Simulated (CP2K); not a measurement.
# SnH2BrO2 (SMILES [OH][Sn]([OH])[Br]) at GFN1-xTB

What is the energy difference between two shapes of SnH2BrO2 at GFN1-xTB? 

The calculation is run with CP2K 2026.2.

1 further run of the same task is left out (set aside as unsound or not needed).

## Step 1: Starting point

The species is SnH2BrO2 (6 atoms), meant as a doublet with charge 0. As SMILES, `[OH][Sn]([OH])[Br]`. The shape comes from GFN2-xTB, which is rough for such elements, and wasn't checked as a minimum. This is one conformer, not always the lowest.

Bond lengths: O1–Sn2 2.083 Å, Sn2–O3 2.070 Å, Sn2–Br4 2.616 Å, O1–H5 0.956 Å, O3–H6 0.958 Å. Angles: O1–Sn2–O3 100.1°, O1–Sn2–Br4 106.9°, O3–Sn2–Br4 107.0°, Sn2–O1–H5 124.9°, Sn2–O3–H6 116.2°.

## Step 2: The energy at GFN1-xTB

File molecule.xyz:

```xyz
6

O      0.023310     1.449520    -0.555590
Sn     0.224810    -0.623180    -0.616320
O      1.024100    -0.967100     1.262000
Br    -2.192680    -1.622260    -0.614850
H     -0.473100     1.969180    -1.185870
H      1.393570    -0.206160     1.710630
```

File run.inp:

```
&GLOBAL
    PROJECT run
    RUN_TYPE ENERGY
    PRINT_LEVEL MEDIUM
&END GLOBAL

&FORCE_EVAL
    METHOD QUICKSTEP
    &DFT
        CHARGE 0
        MULTIPLICITY 2
        UKS T
        &QS
            METHOD XTB
            EPS_DEFAULT 1.0E-10
            &XTB
                GFN_TYPE TBLITE
                &TBLITE
                    METHOD GFN1
                &END TBLITE
                CHECK_ATOMIC_CHARGES F
            &END XTB
        &END QS
        &POISSON
            PERIODIC NONE
            POISSON_SOLVER ANALYTIC
        &END POISSON
        &SCF
            SCF_GUESS ATOMIC
            EPS_SCF 1.0E-07
            MAX_SCF 150
            ADDED_MOS 2
            &DIAGONALIZATION
                ALGORITHM STANDARD
            &END DIAGONALIZATION
            &MIXING
                METHOD DIRECT_P_MIXING
                ALPHA 0.4
            &END MIXING
            &SMEAR ON
                METHOD FERMI_DIRAC
                ELECTRONIC_TEMPERATURE [K] 300
            &END SMEAR
        &END SCF
        &PRINT
            &MOMENTS
                PERIODIC F
                REFERENCE COM
                MAX_MOMENT 1
            &END MOMENTS
            &MO ON
                ENERGIES T
                OCCUPATION_NUMBERS T
                NDIGITS 6
                &EACH
                    QS_SCF 0
                &END EACH
                ADD_LAST NUMERIC
            &END MO
            &HIRSHFELD OFF
            &END HIRSHFELD
        &END PRINT
    &END DFT
    &SUBSYS
        &CELL
            ABC [angstrom] 19.6 19.6 18.9
            PERIODIC NONE
        &END CELL
        &TOPOLOGY
            COORD_FILE_NAME molecule.xyz
            COORD_FILE_FORMAT XYZ
            &CENTER_COORDINATES
            &END CENTER_COORDINATES
        &END TOPOLOGY
    &END SUBSYS
&END FORCE_EVAL
```

Run with:

```
$ OMP_NUM_THREADS=1 cp2k.psmp run.inp > run.out
```

What it wrote:

```text
CP2K| version string:                                       CP2K version 2026.2
[...]
 GLOBAL| Method name                                                        CP2K
[...]
 GLOBAL| Run type                                                         ENERGY
[...]
                             - Atoms:                                          6
[...]
                             - Spherical basis functions:                     30
[...]
 Number of electrons:                                                         13
[...]
  *** SCF run converged in    21 steps ***
[...]
  Fermi energy:                                                -0.43507416110764
[...]
 TB_DIPOLE| Moment [Debye]         -0.24604619      -0.16228501      -2.68987940
 TB_DIPOLE| Derivative [a.u.]       0.00000000       0.00000000       0.00000000
[...]
 ENERGY| Total FORCE_EVAL ( QS ) energy [hartree]            -16.881651005938558
[...]
```

Wall time 0.46 s (1 thread of Arm Neoverse N1, shared host); peak memory 0.14 GiB.

## Step 3: The distorted shape at the same level

File molecule.xyz:

```xyz
6

O      0.030994     1.441164    -0.566549
Sn     0.204420    -0.482499    -0.653496
O      1.036557    -0.970875     1.222174
Br    -2.164179    -1.653386    -0.530388
H     -0.421651     2.050918    -1.210484
H      1.348019    -0.217632     1.722500
```

File run.inp:

```
&GLOBAL
  PROJECT_NAME run
  RUN_TYPE ENERGY
  PRINT_LEVEL MEDIUM
&END GLOBAL

&FORCE_EVAL
  METHOD Quickstep
  &DFT
    MULTIPLICITY 2
    UNRESTRICTED_KOHN_SHAM T
    &QS
      METHOD XTB
      EPS_DEFAULT 1.0E-10
      &XTB
        GFN_TYPE TBLITE
        &TBLITE
          METHOD GFN1
        &END TBLITE
        CHECK_ATOMIC_CHARGES F
      &END XTB
    &END QS
    &POISSON
      PERIODIC NONE
      POISSON_SOLVER ANALYTIC
    &END POISSON
    &SCF
      SCF_GUESS ATOMIC
      EPS_SCF 1.0E-07
      MAX_SCF 150
      ADDED_MOS 2
      &DIAGONALIZATION
        ALGORITHM STANDARD
      &END DIAGONALIZATION
      &MIXING
        METHOD DIRECT_P_MIXING
        ALPHA 0.4
      &END MIXING
      &SMEAR ON
        METHOD FERMI_DIRAC
        ELECTRONIC_TEMPERATURE [K] 300
      &END SMEAR
    &END SCF
    &PRINT
      &MOMENTS
        PERIODIC F
        REFERENCE COM
        MAX_MOMENT 1
      &END MOMENTS
      &MO ON
        ENERGIES T
        OCCUPATION_NUMBERS T
        NDIGITS 6
        &EACH
          QS_SCF 0
        &END EACH
        ADD_LAST NUMERIC
      &END MO
      &HIRSHFELD OFF
      &END HIRSHFELD
    &END PRINT
  &END DFT
  &SUBSYS
    &CELL
      ABC 19.5 19.7 18.9
      PERIODIC NONE
    &END CELL
    &TOPOLOGY
      COORD_FILE_NAME molecule.xyz
      COORD_FILE_FORMAT XYZ
      &CENTER_COORDINATES
      &END CENTER_COORDINATES
    &END TOPOLOGY
  &END SUBSYS
&END FORCE_EVAL
```

Run with:

```
$ OMP_NUM_THREADS=1 cp2k.psmp run.inp > run.out
```

What it wrote:

```text
CP2K| version string:                                       CP2K version 2026.2
[...]
 GLOBAL| Method name                                                        CP2K
[...]
 GLOBAL| Run type                                                         ENERGY
[...]
                             - Atoms:                                          6
[...]
                             - Spherical basis functions:                     30
[...]
 Number of electrons:                                                         13
[...]
  *** SCF run converged in    20 steps ***
[...]
  Fermi energy:                                                -0.42872510269787
[...]
 TB_DIPOLE| Moment [Debye]         -0.39796469       0.76113850      -2.84983558
 TB_DIPOLE| Derivative [a.u.]       0.00000000       0.00000000       0.00000000
[...]
 ENERGY| Total FORCE_EVAL ( QS ) energy [hartree]            -16.877859453260218
[...]
```

It took 0.49 s on 1 thread of Arm Neoverse N1, shared host; peak memory 0.14 GiB.

## Step 4: Outcome

Level: GFN1-xTB.

| quantity | value |
| --- | --- |
| first shape: total energy | -16.88165 Eh |
| first shape: dipole moment (from atomic charges alone) | 2.71 D |
| first shape: HOMO energy (highest over α and β) | -11.99 eV |
| first shape: LUMO energy (lowest over α and β) | -11.69 eV |
| distorted shape: total energy | -16.87786 Eh |
| distorted shape: dipole moment (from atomic charges alone) | 2.98 D |
| distorted shape: HOMO energy (highest over α and β) | -11.82 eV |
| distorted shape: LUMO energy (lowest over α and β) | -11.51 eV |
| energy change with the atoms displaced | 0.103 eV |

What this shows: With the atoms displaced the energy rises by 0.10 eV (10.0 kJ/mol). The first shape isn't relaxed at this level, so the change isn't measured from a minimum. The dipole (first shape) comes from point charges on the atoms alone, without atomic dipoles, so it is partial. The dipole (distorted shape) comes from point charges on the atoms alone, without atomic dipoles, so it is partial.
